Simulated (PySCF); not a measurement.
# CH4F2O3Si: core binding energies at several levels of theory, part 3 of 3

PySCF 2.14.0. Atoms count from 0. The steps go on from the part before.

## (9) Core holes by ΔSCF: SCAN, X2C

Job settings and geometry (Å):

```
{"job": {"kind": "xps", "basis": "def2-TZVP"}, "charge": 0, "multiplicity": 1}
O     -0.614583    -0.592290     1.685090
Si    -0.481053    -0.088300     0.126291
O     -0.662003    -1.255865    -1.027687
O     -1.616599     1.067148    -0.160237
C      1.320490     0.517442     0.007335
F      1.473249     1.334933    -1.069249
F      2.098021    -0.591448    -0.205170
H     -1.480772    -0.876505     1.991812
H      0.122502    -1.795122    -1.177501
H     -1.848330     1.210283    -1.082969
H      1.720241     1.039186     0.894967
```

Level: delta-SCF UKS SCAN, def2-TZVP on the ionised atom, pcseg-1 elsewhere, spin-free X2C.

The program printed:

```text
ground state, core basis on atom 0 (O), 139 functions
  cycle   1  E = -755.90304182  |g| = 1.28e+00
  cycle   2  E = -755.27089107  |g| = 2.24e+00
  cycle   3  E = -756.18516928  |g| = 1.23e-01
  cycle   4  E = -756.18826872  |g| = 5.47e-02
  cycle   5  E = -756.18888266  |g| = 1.66e-02
  cycle   6  E = -756.18892061  |g| = 8.00e-03
  cycle   7  E = -756.18892988  |g| = 1.75e-03
  cycle   8  E = -756.18893205  |g| = 7.50e-04
  cycle   9  E = -756.18893115  |g| = 1.98e-04
  E(ground) = -756.22313330 Eh
hole in O 1s of atom 0
  cycle   1  E = -735.56980435  |g| = 2.13e+00
  cycle   2  E = -734.97259117  |g| = 1.99e+00
  cycle   3  E = -736.21647739  |g| = 5.95e-01
  cycle   4  E = -736.30355142  |g| = 3.52e-01
  cycle   5  E = -736.34215856  |g| = 1.05e-01
  cycle   6  E = -736.34596663  |g| = 3.23e-02
  cycle   7  E = -736.34637395  |g| = 8.01e-03
  cycle   8  E = -736.34639014  |g| = 5.19e-03
  cycle   9  E = -736.34640088  |g| = 9.97e-04
  cycle  10  E = -736.34640120  |g| = 5.26e-04
  cycle  11  E = -736.34640245  |g| = 2.85e-04
  E(ion) = -736.38299434 Eh   <S^2> = 0.7608   hole on atom = 1.000   binding energy = 539.878 eV
ground state, core basis on atom 1 (Si), 141 functions
  cycle   1  E = -756.20876546  |g| = 1.09e-01
  cycle   2  E = -756.20574430  |g| = 1.69e-01
  cycle   3  E = -756.21087517  |g| = 1.97e-02
  cycle   4  E = -756.21094183  |g| = 3.54e-03
  cycle   5  E = -756.21094057  |g| = 2.38e-03
  cycle   6  E = -756.21094387  |g| = 4.58e-04
  E(ground) = -756.20763073 Eh
hole in Si 1s of atom 1
  cycle   1  E = -687.21173090  |g| = 2.96e+00
  cycle   2  E = -687.24198305  |g| = 1.82e+00
  cycle   3  E = -687.73255668  |g| = 9.35e-01
  cycle   4  E = -688.10308245  |g| = 2.31e-01
  cycle   5  E = -688.11867703  |g| = 8.61e-02
  cycle   6  E = -688.12198312  |g| = 2.01e-02
  cycle   7  E = -688.12211575  |g| = 1.03e-02
  cycle   8  E = -688.12214829  |g| = 4.01e-03
  cycle   9  E = -688.12215471  |g| = 1.09e-03
  cycle  10  E = -688.12215521  |g| = 5.51e-04
  cycle  11  E = -688.12215403  |g| = 1.24e-04
  E(ion) = -688.12775753 Eh   <S^2> = 0.7516   hole on atom = 1.000   binding energy = 1852.548 eV
hole in Si 2p of atom 1
  cycle   1  E = -751.89418783  |g| = 1.19e+00
  cycle   2  E = -751.72028080  |g| = 1.15e+00
  cycle   3  E = -752.10672944  |g| = 4.70e-01
  cycle   4  E = -752.18965188  |g| = 1.11e-01
  cycle   5  E = -752.19390400  |g| = 3.15e-02
  cycle   6  E = -752.19430218  |g| = 1.27e-02
  cycle   7  E = -752.19436119  |g| = 5.16e-03
  cycle   8  E = -752.19437083  |g| = 2.02e-03
  cycle   9  E = -752.19437189  |g| = 6.71e-04
  cycle  10  E = -752.19437359  |g| = 4.31e-04
  E(ion) = -752.20406514 Eh   <S^2> = 0.7518   hole on atom = 1.003   binding energy = 108.943 eV
  2p3/2 = 108.766 eV   2p1/2 = 109.379 eV
ground state, core basis on atom 4 (C), 139 functions
  cycle   1  E = -756.16697952  |g| = 3.66e-02
  cycle   2  E = -756.16691985  |g| = 4.16e-02
  cycle   3  E = -756.16720370  |g| = 1.15e-02
  cycle   4  E = -756.16722592  |g| = 2.50e-03
  cycle   5  E = -756.16722863  |g| = 5.52e-04
  cycle   6  E = -756.16722849  |g| = 3.21e-04
  E(ground) = -756.20351073 Eh
hole in C 1s of atom 4
  cycle   1  E = -744.77696667  |g| = 1.46e+00
  cycle   2  E = -737.90588626  |g| = 3.23e+00
  cycle   3  E = -744.69768854  |g| = 1.24e+00
  cycle   4  E = -745.16533501  |g| = 5.74e-01
  cycle   5  E = -745.29114320  |g| = 2.03e-01
  cycle   6  E = -745.30069106  |g| = 1.25e-01
  cycle   7  E = -745.30611821  |g| = 2.35e-02
  cycle   8  E = -745.30627894  |g| = 1.38e-02
  cycle   9  E = -745.30634450  |g| = 3.89e-03
  cycle  10  E = -745.30635179  |g| = 1.59e-03
  cycle  11  E = -745.30635171  |g| = 1.37e-03
  cycle  12  E = -745.30635408  |g| = 4.09e-04
  E(ion) = -745.34437972 Eh   <S^2> = 0.7712   hole on atom = 1.000   binding energy = 295.492 eV
ground state, core basis on atom 5 (F), 139 functions
  cycle   1  E = -756.19844876  |g| = 5.95e-02
  cycle   2  E = -756.19776194  |g| = 8.76e-02
  cycle   3  E = -756.19879644  |g| = 1.33e-02
  cycle   4  E = -756.19881909  |g| = 5.07e-03
  cycle   5  E = -756.19882257  |g| = 1.06e-03
  cycle   6  E = -756.19882353  |g| = 2.56e-04
  E(ground) = -756.23716475 Eh
hole in F 1s of atom 5
  cycle   1  E = -729.83057878  |g| = 2.46e+00
  cycle   2  E = -729.23381145  |g| = 2.12e+00
  cycle   3  E = -730.38101755  |g| = 8.53e-01
  cycle   4  E = -730.62824989  |g| = 4.19e-01
  cycle   5  E = -730.68371460  |g| = 1.08e-01
  cycle   6  E = -730.68692429  |g| = 4.85e-02
  cycle   7  E = -730.68767706  |g| = 1.35e-02
  cycle   8  E = -730.68774855  |g| = 2.98e-03
  cycle   9  E = -730.68775054  |g| = 1.35e-03
  cycle  10  E = -730.68775437  |g| = 7.68e-04
  cycle  11  E = -730.68775347  |g| = 2.34e-04
  E(ion) = -730.73333991 Eh   <S^2> = 0.7565   hole on atom = 1.000   binding energy = 693.994 eV
```

It took 28 s on 1 thread of Arm Neoverse V1, shared host; peak memory 0.55 GiB.

Binding energies by hole, beside the orbital energy of the ground state; the difference holds orbital relaxation and, for a density functional, its self-interaction error:

```
       hole  stands for                  environment  ΔSCF (eV; 2p as the shell's mean)  −ε (eV)   ⟨S²⟩
  O1s on O0  O0, O2, O3       oxygen bonded to Si, H                             539.88    517.0  0.761
Si1s on Si1         Si1     silicon bonded to C, 3 O                            1852.55   1795.8  0.752
Si2p on Si1         Si1     silicon bonded to C, 3 O                             108.97     97.6  0.752
  C1s on C4          C4  sp3 CH bonded to 2 F and Si                             295.49    277.6  0.771
  F1s on F5      F5, F6      fluorine of a CF2 group                             693.99    667.2  0.756
```

Each hole run stands for the others of its class of like atoms.

With the spin-orbit splitting: Si1 2p3/2 108.77, 2p1/2 109.38 eV. The table gives each 2p level as the mean over the whole 2p shell (two parts 2p3/2, one part 2p1/2), which differs a little from the single hole in the log.

## (10) Core-electron binding energies: SCAN, non-relativistic

Settings changed since step 9:

```diff
@@ -1,2 +1,2 @@
-{"job": {"kind": "xps", "basis": "def2-TZVP"}, "charge": 0, "multiplicity": 1}
+{"job": {"kind": "xps", "x2c": false}, "charge": 0, "multiplicity": 1}
 O     -0.614583    -0.592290     1.685090
```

With the program's defaults for keys left out, this is: delta-SCF UKS SCAN, pcX-2 on the ionised atom, pcseg-1 elsewhere, non-relativistic.

The program printed:

```text
ground state, core basis on atom 0 (O), 153 functions
  cycle   1  E = -755.02734056  |g| = 1.28e+00
  cycle   2  E = -754.40619261  |g| = 2.23e+00
  cycle   3  E = -755.30537640  |g| = 1.25e-01
  cycle   4  E = -755.30832679  |g| = 5.63e-02
  cycle   5  E = -755.30893763  |g| = 1.90e-02
  cycle   6  E = -755.30898205  |g| = 9.96e-03
  cycle   7  E = -755.30900161  |g| = 2.14e-03
  cycle   8  E = -755.30900078  |g| = 8.35e-04
  cycle   9  E = -755.30900117  |g| = 1.97e-04
  E(ground) = -755.34295449 Eh
hole in O 1s of atom 0
  cycle   1  E = -734.70357500  |g| = 2.21e+00
  cycle   2  E = -734.03812358  |g| = 2.25e+00
  cycle   3  E = -735.40321547  |g| = 5.41e-01
  cycle   4  E = -735.45574270  |g| = 3.79e-01
  cycle   5  E = -735.50151786  |g| = 1.02e-01
  cycle   6  E = -735.50497585  |g| = 3.40e-02
  cycle   7  E = -735.50542835  |g| = 8.47e-03
  cycle   8  E = -735.50544488  |g| = 5.51e-03
  cycle   9  E = -735.50545686  |g| = 9.72e-04
  cycle  10  E = -735.50545767  |g| = 4.99e-04
  E(ion) = -735.54130406 Eh   <S^2> = 0.7614   hole on atom = 1.000   binding energy = 538.830 eV
ground state, core basis on atom 1 (Si), 164 functions
  cycle   1  E = -755.33735366  |g| = 8.61e-02
  cycle   2  E = -755.33536906  |g| = 1.35e-01
  cycle   3  E = -755.33868309  |g| = 1.50e-02
  cycle   4  E = -755.33872329  |g| = 5.56e-03
  cycle   5  E = -755.33872848  |g| = 2.37e-03
  cycle   6  E = -755.33872911  |g| = 3.38e-04
  E(ground) = -755.33594675 Eh
hole in Si 1s of atom 1
  cycle   1  E = -686.52644464  |g| = 4.32e+00
  cycle   2  E = -686.57041523  |g| = 2.22e+00
  cycle   3  E = -687.04644885  |g| = 1.08e+00
  cycle   4  E = -687.50530958  |g| = 3.67e-01
  cycle   5  E = -687.54500102  |g| = 1.15e-01
  cycle   6  E = -687.55062316  |g| = 2.86e-02
  cycle   7  E = -687.55075692  |g| = 2.22e-02
  cycle   8  E = -687.55093188  |g| = 6.30e-03
  cycle   9  E = -687.55094633  |g| = 1.96e-03
  cycle  10  E = -687.55094760  |g| = 9.31e-04
  cycle  11  E = -687.55094712  |g| = 1.89e-04
  E(ion) = -687.55605476 Eh   <S^2> = 0.7520   hole on atom = 1.000   binding energy = 1844.385 eV
hole in Si 2p of atom 1
  cycle   1  E = -751.02446811  |g| = 1.24e+00
  cycle   2  E = -750.84361329  |g| = 1.22e+00
  cycle   3  E = -751.24857187  |g| = 4.55e-01
  cycle   4  E = -751.32438878  |g| = 1.18e-01
  cycle   5  E = -751.32863122  |g| = 3.92e-02
  cycle   6  E = -751.32927263  |g| = 1.30e-02
  cycle   7  E = -751.32932217  |g| = 7.82e-03
  cycle   8  E = -751.32934168  |g| = 2.69e-03
  cycle   9  E = -751.32934418  |g| = 6.41e-04
  cycle  10  E = -751.32934590  |g| = 4.88e-04
  E(ion) = -751.33844551 Eh   <S^2> = 0.7520   hole on atom = 1.003   binding energy = 108.778 eV
  2p3/2 = 108.596 eV   2p1/2 = 109.214 eV
ground state, core basis on atom 4 (C), 153 functions
  cycle   1  E = -755.28567356  |g| = 5.70e-02
  cycle   2  E = -755.28539222  |g| = 5.91e-02
  cycle   3  E = -755.28596638  |g| = 1.99e-02
  cycle   4  E = -755.28603070  |g| = 4.68e-03
  cycle   5  E = -755.28603451  |g| = 1.37e-03
  cycle   6  E = -755.28603443  |g| = 5.11e-04
  cycle   7  E = -755.28603272  |g| = 7.52e-05
  E(ground) = -755.32214763 Eh
hole in C 1s of atom 4
  cycle   1  E = -743.89722638  |g| = 1.49e+00
  cycle   2  E = -736.88736517  |g| = 3.45e+00
  cycle   3  E = -743.89112046  |g| = 1.19e+00
  cycle   4  E = -744.32698628  |g| = 5.39e-01
  cycle   5  E = -744.42932113  |g| = 1.93e-01
  cycle   6  E = -744.43791222  |g| = 1.04e-01
  cycle   7  E = -744.44152370  |g| = 1.99e-02
  cycle   8  E = -744.44162943  |g| = 1.34e-02
  cycle   9  E = -744.44169071  |g| = 3.87e-03
  cycle  10  E = -744.44169728  |g| = 1.52e-03
  cycle  11  E = -744.44169968  |g| = 1.17e-03
  cycle  12  E = -744.44170081  |g| = 4.66e-04
  E(ion) = -744.47991207 Eh   <S^2> = 0.7726   hole on atom = 1.000   binding energy = 295.032 eV
ground state, core basis on atom 5 (F), 153 functions
  cycle   1  E = -755.31861340  |g| = 6.29e-02
  cycle   2  E = -755.31829859  |g| = 5.92e-02
  cycle   3  E = -755.31866336  |g| = 3.00e-02
  cycle   4  E = -755.31877892  |g| = 4.50e-03
  cycle   5  E = -755.31878216  |g| = 1.01e-03
  cycle   6  E = -755.31878104  |g| = 3.25e-04
  E(ground) = -755.35741756 Eh
hole in F 1s of atom 5
  cycle   1  E = -728.97565346  |g| = 2.57e+00
  cycle   2  E = -728.34430508  |g| = 2.39e+00
  cycle   3  E = -729.58656568  |g| = 8.09e-01
  cycle   4  E = -729.78169264  |g| = 4.69e-01
  cycle   5  E = -729.85379069  |g| = 1.06e-01
  cycle   6  E = -729.85693735  |g| = 4.78e-02
  cycle   7  E = -729.85765141  |g| = 1.51e-02
  cycle   8  E = -729.85773651  |g| = 3.22e-03
  cycle   9  E = -729.85774071  |g| = 1.34e-03
  cycle  10  E = -729.85773955  |g| = 8.56e-04
  cycle  11  E = -729.85774059  |g| = 2.41e-04
  E(ion) = -729.90345625 Eh   <S^2> = 0.7571   hole on atom = 1.000   binding energy = 692.638 eV
```

It took 30 s on 1 thread of Arm Neoverse V1, shared host; peak memory 0.55 GiB.

Binding energies by hole, beside the orbital energy of the ground state; the difference holds orbital relaxation and, for a density functional, its self-interaction error:

```
       hole  stands for                  environment  ΔSCF (eV; 2p as the shell's mean)  −ε (eV)   ⟨S²⟩
  O1s on O0  O0, O2, O3       oxygen bonded to Si, H                             538.83    516.8  0.761
Si1s on Si1         Si1     silicon bonded to C, 3 O                            1844.38   1790.7  0.752
Si2p on Si1         Si1     silicon bonded to C, 3 O                             108.80     97.5  0.752
  C1s on C4          C4  sp3 CH bonded to 2 F and Si                             295.03    277.6  0.773
  F1s on F5      F5, F6      fluorine of a CF2 group                             692.64    666.5  0.757
```

Each hole run stands for the others of its class of like atoms.

With the spin-orbit splitting: Si1 2p3/2 108.60, 2p1/2 109.21 eV. The table gives each 2p level as the mean over the whole 2p shell (two parts 2p3/2, one part 2p1/2), which differs a little from the single hole in the log.

## (11) Results

The summary covers parts 1 to 3.

```
                                           quantity                 value
                                        point group                    C1
               rotational constants (main isotopes)  2.86, 1.71, 1.51 GHz
                   O1s binding energies, SCAN/pcX-2          O0 539.21 eV
                  Si1s binding energies, SCAN/pcX-2        Si1 1848.73 eV
                  Si2p binding energies, SCAN/pcX-2         Si1 108.75 eV
                   C1s binding energies, SCAN/pcX-2          C4 295.13 eV
                   F1s binding energies, SCAN/pcX-2          F5 693.28 eV
                  O1s binding energies, B3LYP/pcX-2          O0 539.02 eV
                 Si1s binding energies, B3LYP/pcX-2        Si1 1847.48 eV
                 Si2p binding energies, B3LYP/pcX-2         Si1 108.82 eV
                  C1s binding energies, B3LYP/pcX-2          C4 295.20 eV
                  F1s binding energies, B3LYP/pcX-2          F5 692.97 eV
                   O1s binding energies, PBE0/pcX-2          O0 538.51 eV
                  Si1s binding energies, PBE0/pcX-2        Si1 1846.60 eV
                  Si2p binding energies, PBE0/pcX-2         Si1 108.45 eV
                   C1s binding energies, PBE0/pcX-2          C4 294.67 eV
                   F1s binding energies, PBE0/pcX-2          F5 692.40 eV
                    O1s binding energies, PBE/pcX-2          O0 538.11 eV
                   Si1s binding energies, PBE/pcX-2        Si1 1845.18 eV
                   Si2p binding energies, PBE/pcX-2         Si1 107.88 eV
                    C1s binding energies, PBE/pcX-2          C4 293.99 eV
                    F1s binding energies, PBE/pcX-2          F5 692.06 eV
                     O1s binding energies, HF/pcX-2          O0 538.81 eV
                    Si1s binding energies, HF/pcX-2        Si1 1850.19 eV
                    Si2p binding energies, HF/pcX-2         Si1 108.73 eV
                     C1s binding energies, HF/pcX-2          C4 295.58 eV
                     F1s binding energies, HF/pcX-2          F5 692.55 eV
                   O1s binding energies, SCAN/pcX-1          O0 539.33 eV
                  Si1s binding energies, SCAN/pcX-1        Si1 1849.02 eV
                  Si2p binding energies, SCAN/pcX-1         Si1 109.17 eV
                   C1s binding energies, SCAN/pcX-1          C4 295.14 eV
                   F1s binding energies, SCAN/pcX-1          F5 693.41 eV
               O1s binding energies, SCAN/def2-TZVP          O0 539.88 eV
              Si1s binding energies, SCAN/def2-TZVP        Si1 1852.55 eV
              Si2p binding energies, SCAN/def2-TZVP         Si1 108.97 eV
               C1s binding energies, SCAN/def2-TZVP          C4 295.49 eV
               F1s binding energies, SCAN/def2-TZVP          F5 693.99 eV
 O1s binding energies, SCAN/pcX-2, non-relativistic          O0 538.83 eV
Si1s binding energies, SCAN/pcX-2, non-relativistic        Si1 1844.38 eV
Si2p binding energies, SCAN/pcX-2, non-relativistic         Si1 108.80 eV
 C1s binding energies, SCAN/pcX-2, non-relativistic          C4 295.03 eV
 F1s binding energies, SCAN/pcX-2, non-relativistic          F5 692.64 eV
```

In words: The start of the PBE0/def2-SVP relaxation was shaken at random by about 0.01 Å, so part of the energy gained, and of the first lengths quoted, undoes that. The optimisation took 15 steps and gained 0.131 eV; among the close pairs (by a distance rule), Si1–O3 changed most, from 1.595 to 1.645 Å.
